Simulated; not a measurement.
# TiH2: a trial structure relaxed, part 2 of 2

Aim: relax TiH2 from this start, random cell with space group Ccc2 (No. 37), and see where it ends.

DFT PBE, scalar-relativistic, plane waves, PAW. Earlier steps stand in the parts before.

## (3) Coarse relaxation

Contents of input.yaml:

```yaml
crystal:
  lattice:
    - [3.5859142432, 0.0, 0.0]
    - [0.0, 3.5859142432, 0.0]
    - [0.0, 0.0, 3.3305567822]
  atoms:
    - { symbol: Ti, position: [0.5, 0.0, 0.0] }
    - { symbol: Ti, position: [0.0, 0.5, 0.5] }
    - { symbol: H, position: [0.0, 0.2509642332, 0.0] }
    - { symbol: H, position: [0.0, 0.7490357668, 0.0] }
    - { symbol: H, position: [0.2509642332, 0.0, 0.5] }
    - { symbol: H, position: [0.7490357668, 0.0, 0.5] }
basis:
  ecutwfc: 420
kpoints:
  mp_grid: { grid: [6, 6, 6] }
hamiltonian:
  xc: pbe
scf:
  occupations: { method: gaussian, width: 0.1 }
  lower_state_search: "off"
output:
  forces: true
  stress: true
  eigenvalues: true
relax:
  adjacent_minimum: "off"
  f_tol: 0.04
  max_steps: 70
  cell: { stress_tol: 0.4 }
```

On the command line:

```bash
$ dft run input.yaml --threads 1 --pin off --max-ram 2560MiB --backend cpu --events-out ev --progress --plain --runs-dir out
```

Standard output, cut to the lines that bear on the results:

```text
Warning: RAYON_NUM_THREADS=1 ignored (pool sized by the plan → 1); use --threads N
[...]
Pseudopotentials: kind: paw
Pseudopotential: Ti, paw, valence charge 12, recommended cutoff 420 eV (normal), Ti.paw
Pseudopotential: H, paw, valence charge 1, recommended cutoff 420 eV (normal), H.paw
Functional definition: PBE
[...]
Crystal: 6 atoms, lattice volume = 42.827 Å³
Basis set: ecut = 420 eV, 839 PW (Γ), exchange–correlation on 48×48×48 points (8 copies of the dense FFT grid, shifted against one another)
Bands: 20, of which v1, the nominal top of the filled ones, is band 14 counted from 1 (13 counted from 0)
Symmetry: 16 space group operations
Space group: P42/mmc (ITA 131), of the structure as read, at distance tolerance 3.5e-5 Å
k-points: 40 of 216
[...]
SCF iter   1: F=—  HF=-5064.642823 eV  |F-HF|=—  |Δ(HF+E_count)|=         —  Δρ=1.29e-2  dr2=5.93e-2  ethr=1.77e-3  ⟨swp⟩=4.5  Hψ=3293  notcnv=0
[...]
  k-point 0: bands = ["-45.2313", "-45.1288", "-21.6602", "-21.6602", "-21.5213", "-21.3079", "-21.2064", "-21.2064", "0.8085", "5.4489", "9.1674", "11.0924", "11.0924", "11.6013", "12.1651", "12.1651", "12.7518", "13.7267", "14.4494", "14.4494"]
[...]
--- Relaxed structure (2 steps of the walk, 2 accepted, 1 SCFs on fresh bases) ---
  F+E_penalty+E_count = -5064.62904835 eV   max|allowed force component| = 1.436e-2 eV/Å   (the final SCF, on the basis selected at the relaxed cell)
  cell:  # Å, volume = 43.0697 Å³
    - [3.6084146554146015, 1.9739440463832627e-34, 0.0]
    - [1.9739440463832627e-34, 3.6084146554146015, 0.0]
    - [0.0, 0.0, 3.3077985797351013]
  atoms:
    - { symbol: Ti, position: [0.5, 4.0313370555044595e-20, 0.0] }
    - { symbol: Ti, position: [5.345529420184391e-51, 0.5, 0.5] }
    - { symbol: H, position: [1.007028724285268e-35, 0.2499565777687526, 0.0] }
    - { symbol: H, position: [1.0070287242852685e-35, 0.7500434222312473, 0.0] }
    - { symbol: H, position: [0.2499565777687526, 4.0313370555044595e-20, 0.5] }
    - { symbol: H, position: [0.7500434222312473, 4.03133705550446e-20, 0.5] }
```

Run time: 9.9 s. Hardware: 1 thread of Intel Xeon Platinum 8259CL at 2.50GHz (Skylake/Cascade Lake), shared host; peak memory 0.4 GiB.

The steps of the relaxation:

| step | energy from step 1 (eV/cell) | largest force component (eV/Å) | pressure (GPa) | volume (Å³) |
| --- | --- | --- | --- | --- |
| 1 | 0.0000 | 0.0269 | 0.18 | 42.83 |
| 2 | -0.0021 | 0.0144 | -0.18 | 43.07 |
| 3 | -0.0025 | 0.0144 | -0.17 | 43.07 |

Step 1 is the start. Step 3 repeats the geometry before it on a plane-wave basis chosen anew for that cell, so its energy need not be comparable with the rows above.

|  | before | after | change |
| --- | --- | --- | --- |
| a (Å) | 3.586 | 3.608 | +0.6 % |
| b (Å) | 3.586 | 3.608 | +0.6 % |
| c (Å) | 3.331 | 3.308 | -0.7 % |
| volume (Å³/atom) | 7.14 | 7.18 | +0.6 % |
| shortest distance (Å) | 1.786 | 1.804 | +1.0 % |
| space group (0.01 Å) | P4_2/mmc | P4_2/mmc | same |

The run keeps the 16 symmetry operations of the start, so it could not have lowered the symmetry.

## (4) Full relaxation

Contents of input.yaml:

```yaml
crystal:
  lattice:
    - [3.6084146554, 0.0, 0.0]
    - [0.0, 3.6084146554, 0.0]
    - [0.0, 0.0, 3.3077985797]
  atoms:
    - { symbol: Ti, position: [0.5, 0.0, 0.0] }
    - { symbol: Ti, position: [0.0, 0.5, 0.5] }
    - { symbol: H, position: [0.0, 0.2499565778, 0.0] }
    - { symbol: H, position: [0.0, 0.7500434222, 0.0] }
    - { symbol: H, position: [0.2499565778, 0.0, 0.5] }
    - { symbol: H, position: [0.7500434222, 0.0, 0.5] }
basis:
  ecutwfc: 420
kpoints:
  mp_grid: { grid: [10, 10, 12] }
hamiltonian:
  xc: pbe
scf:
  occupations: { method: gaussian, width: 0.1 }
output:
  forces: true
  stress: true
  eigenvalues: true
relax:
  adjacent_minimum: "off"
  f_tol: 0.01
  max_steps: 80
  cell: { stress_tol: 0.05 }
```

On the command line:

```bash
$ dft run input.yaml --threads 1 --pin off --max-ram 2560MiB --backend cpu --events-out ev --progress --plain --runs-dir out
```

Standard output, cut to the lines that bear on the results:

```text
Warning: RAYON_NUM_THREADS=1 ignored (pool sized by the plan → 1); use --threads N
[...]
[... 4 set-up lines as earlier in the session ...]
[...]
Crystal: 6 atoms, lattice volume = 43.070 Å³
Basis set: ecut = 420 eV, 843 PW (Γ), exchange–correlation on 50×50×48 points (8 copies of the dense FFT grid, shifted against one another)
Bands: 20, of which v1, the nominal top of the filled ones, is band 14 counted from 1 (13 counted from 0)
[... 2 set-up lines as earlier in the session ...]
k-points: 147 of 1200
[...]
SCF iter   1: F=—  HF=-5064.621897 eV  |F-HF|=—  |Δ(HF+E_count)|=         —  Δρ=1.22e-2  dr2=5.19e-2  ethr=1.77e-3  ⟨swp⟩=4.4  Hψ=12388  notcnv=0
[...]
  k-point 0: bands = ["-45.2116", "-45.1085", "-21.6386", "-21.6386", "-21.4986", "-21.2832", "-21.1938", "-21.1938", "0.8260", "5.4442", "9.1795", "11.1289", "11.1289", "11.6236", "12.1782", "12.1782", "12.7812", "13.7346", "14.4713", "14.4713"]
[...]
--- Relaxed structure (4 steps of the walk, 3 accepted, 1 SCFs on fresh bases) ---
  F+E_penalty+E_count = -5064.60777069 eV   max|allowed force component| = 3.057e-4 eV/Å   (the final SCF, on the basis selected at the relaxed cell)
  cell:  # Å, volume = 43.0330 Å³
    - [3.6042950839229793, 4.3369159732281676e-35, 0.0]
    - [4.3369159732281676e-35, 3.6042950839229793, 0.0]
    - [0.0, 0.0, 3.3125378288726464]
  atoms:
    - { symbol: Ti, position: [0.5, -6.259686709317733e-22, 0.0] }
    - { symbol: Ti, position: [2.0343981805282602e-20, 0.5, 0.5] }
    - { symbol: H, position: [2.0343981805282614e-20, 0.2505367699397808, 0.0] }
    - { symbol: H, position: [2.0343981805282584e-20, 0.7494632300602193, 0.0] }
    - { symbol: H, position: [0.2505367699397808, -6.259686709317724e-22, 0.5] }
    - { symbol: H, position: [0.7494632300602193, -6.259686709317725e-22, 0.5] }
```

Run time: 54 s. Hardware: 1 thread of Intel Xeon Platinum 8259CL at 2.50GHz (Skylake/Cascade Lake), shared host; peak memory 0.47 GiB.

Step by step:

| step | energy from step 1 (eV/cell) | largest force component (eV/Å) | pressure (GPa) | volume (Å³) |
| --- | --- | --- | --- | --- |
| 1 | 0.0000 | 0.0092 | -0.05 | 43.07 |
| 2 | 0.0001 | 0.0273 | -0.04 | 43.04 |
| 3 | -0.0001 | 0.0019 | 0.02 | 43.03 |
| 4 | -0.0001 | 0.0003 | -0.01 | 43.03 |
| 5 | -0.0001 | 0.0003 | -0.01 | 43.03 |

Step 1 is the start. Step 5 repeats the geometry before it on a plane-wave basis chosen anew for that cell, so its energy need not be comparable with the rows above. Step 2 was tried and not accepted.

|  | before | after | change |
| --- | --- | --- | --- |
| a (Å) | 3.608 | 3.604 | -0.1 % |
| b (Å) | 3.608 | 3.604 | -0.1 % |
| c (Å) | 3.308 | 3.313 | +0.1 % |
| volume (Å³/atom) | 7.18 | 7.17 | -0.1 % |
| shortest distance (Å) | 1.804 | 1.798 | -0.3 % |
| space group (0.01 Å) | P4_2/mmc | P4_2/mmc | same |

The run keeps the 16 symmetry operations of the start, so it could not have lowered the symmetry.

## (5) Results

What follows sums up all 2 parts. Changes of volume or cell count from the first structure of part 1.

Formation energies count from the elements, computed with the same settings in runs not shown here.

| quantity | value |
| --- | --- |
| cell | a = 3.604 Å, b = 3.604 Å, c = 3.313 Å, α = 90.00°, β = 90.00°, γ = 90.00° |
| space group | P4_2/mmc (No. 131) |
| volume | 7.17 Å³/atom |
| gap on the mesh | none (metal) |
| formation energy from the elements | -0.297 eV/atom |

In words: The structure ended in another space group than at the start: Ccc2 to P4_2/mmc. With -0.30 eV/atom it lies under the elements, which doesn't yet make it stable against other compounds of them.
